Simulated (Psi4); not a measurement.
# B3LYP/3-21G (sweep point 2) run of BrF (bromine fluoride)

Aim: the energy change on altering one bond length of BrF (bromine fluoride) at B3LYP/3-21G (sweep point 2), from 2 runs. 

Program for the calculation: Psi4 1.11.

### Step 1. The system as given

BrF: 2 atoms, total charge 0, spin state singlet. SMILES: `FBr`. Geometry: relaxed at PBE0-D4/def2-TZVP.

Bond lengths: F1–Br2 1.754 Å.

### Step 2. A single-point energy at B3LYP/3-21G (sweep point 2)

The input, calc.inp:

```
memory 1600 mb

molecule mol {
  F      0.000000     0.000000     0.023210
  Br     0.000000     0.000000     1.776730
  symmetry c1
}

set basis 3-21G
set puream true
set scf_type pk
set dft_radial_points 99
set dft_spherical_points 590

energy_value, wavefunction = energy("b3lyp", return_wfn=True)
```

Started as:

```bash
psi4 -i calc.inp -o calc.out -n 1
```

calc.out, shortened:

```text
[...]
  Running in c1 symmetry.
[...]
  Nuclear repulsion =   95.060690132447888
[...]
  Multiplicity = 1
[...]
  Nalpha       = 22
  Nbeta        = 22
[...]
    Number of basis functions: 31
[...]
   @RKS iter   1: -2660.96514500067178   -1.41694e+00   1.21095e-02 DIIS/ADIIS
[...]
   @RKS iter   7: -2661.01793967996764   -3.43334e-10   3.26180e-08 DIIS
[...]
    Orbital Energies [Eh]
    ---------------------
    Doubly Occupied:
       1A   -479.604791     2A    -62.149497     3A    -55.757199
       4A    -55.750564     5A    -55.750564     6A    -24.554704
       7A     -8.666586     8A     -6.466320     9A     -6.442960
      10A     -6.442960    11A     -2.558723    12A     -2.550120
      13A     -2.550120    14A     -2.531879    15A     -2.531879
      16A     -1.177427    17A     -0.769899    18A     -0.466295
      19A     -0.417623    20A     -0.417623    21A     -0.283454
      22A     -0.283454
[...]
  @RKS Final Energy: -2661.01793967996764
   => Energetics <=
    Nuclear Repulsion Energy =             95.0606901324478883
    One-Electron Energy =               -3898.3123378182858687
    Two-Electron Energy =                1224.1736538641537209
    DFT Exchange-Correlation Energy =     -81.9399458582833518
    Empirical Dispersion Energy =           0.0000000000000000
    VV10 Nonlocal Energy =                  0.0000000000000000
    Total Energy =                      -2661.0179396799680944
[...]
 Multipole Moments:
 ------------------------------------------------------------------------------------
     Multipole            Electronic (a.u.)      Nuclear  (a.u.)        Total (a.u.)
 ------------------------------------------------------------------------------------
 L = 1.  Multiply by 2.5417464519 to convert [e a0] to [Debye]
 Dipole X            :          0.0000000            0.0000000            0.0000000
 Dipole Y            :          0.0000000            0.0000000            0.0000000
 Dipole Z            :          2.0980546           -1.5337389            0.5643157
 Magnitude           :                                                    0.5643157
[...]
```

Run time: 3.6 s. Hardware: 1 thread of Intel Xeon at 2.70GHz, shared host; peak memory 0.29 GiB.

### Step 3. The distorted shape at the same level

The input, job.in:

```
memory 1.6 GB

molecule {
  F      0.000000     0.000000    -0.853570
  Br     0.000000     0.000000     1.776730
  symmetry c1
}

set {
  basis 3-21G
  reference rks
  puream true
  scf_type pk
  dft_radial_points 99
  dft_spherical_points 590
}

result, w = energy('b3lyp', return_wfn=True)
```

Started as:

```bash
psi4 -i job.in -o job.out -n 1
```

job.out, shortened:

```text
[...]
  Running in c1 symmetry.
[...]
  Nuclear repulsion =   63.373311546610658
[...]
  Multiplicity = 1
[...]
  Nalpha       = 22
  Nbeta        = 22
[...]
    Number of basis functions: 31
[...]
   @RKS iter   1: -2660.86892967029189   -1.64472e+00   1.32860e-02 ADIIS/DIIS
[...]
   @RKS iter   9: -2660.93590392830311   -2.18115e-08   7.17238e-07 DIIS
[...]
    Orbital Energies [Eh]
    ---------------------
    Doubly Occupied:
       1A   -479.621541     2A    -62.163775     3A    -55.771884
       4A    -55.765130     5A    -55.765130     6A    -24.555643
       7A     -8.678299     8A     -6.478379     9A     -6.454552
      10A     -6.454552    11A     -2.568043    12A     -2.561962
      13A     -2.561962    14A     -2.543428    15A     -2.543428
      16A     -1.089996    17A     -0.787144    18A     -0.381079
      19A     -0.357019    20A     -0.357019    21A     -0.322505
      22A     -0.322505
[...]
  @RKS Final Energy: -2660.93590392830311
   => Energetics <=
    Nuclear Repulsion Energy =             63.3733115466106582
    One-Electron Energy =               -3834.8972061477293209
    Two-Electron Energy =                1192.3995340134795242
    DFT Exchange-Correlation Energy =     -81.8115433406636612
    Empirical Dispersion Energy =           0.0000000000000000
    VV10 Nonlocal Energy =                  0.0000000000000000
    Total Energy =                      -2660.9359039283026505
[...]
 Multipole Moments:
 ------------------------------------------------------------------------------------
     Multipole            Electronic (a.u.)      Nuclear  (a.u.)        Total (a.u.)
 ------------------------------------------------------------------------------------
 L = 1.  Multiply by 2.5417464519 to convert [e a0] to [Debye]
 Dipole X            :         -0.0000000            0.0000000           -0.0000000
 Dipole Y            :          0.0000000            0.0000000            0.0000000
 Dipole Z            :          2.9898710           -2.3006258            0.6892452
 Magnitude           :                                                    0.6892452
[...]
```

It took 4.5 s on 1 thread of Intel Xeon at 2.70GHz, shared host; peak memory 0.28 GiB.

### Step 4. Summary of results

Level: B3LYP/3-21G (sweep point 2).

```
                                                          quantity           value
                                         first shape: total energy  -2661.01794 Eh
                                        first shape: dipole moment          1.43 D
                                          first shape: HOMO energy        -7.71 eV
                                          first shape: LUMO energy        -2.36 eV
                                        first shape: HOMO–LUMO gap         5.35 eV
                                     distorted shape: total energy  -2660.93590 Eh
                                    distorted shape: dipole moment          1.75 D
                                      distorted shape: HOMO energy        -8.78 eV
                                      distorted shape: LUMO energy        -6.84 eV
                                    distorted shape: HOMO–LUMO gap         1.94 eV
energy change with the F1–Br2 bond stretched from 1.754 to 2.630 Å        2.232 eV
```

One bond (distorted shape) is far stretched, which a spin-restricted single reference describes badly; a broken-symmetry solution may lie lower. With the F1–Br2 bond stretched from 1.754 to 2.630 Å the energy rises by 2.23 eV (215 kJ/mol). The first shape isn't relaxed at this level, so the change isn't measured from a minimum. A restricted reference can't describe the breaking bond well at this length.
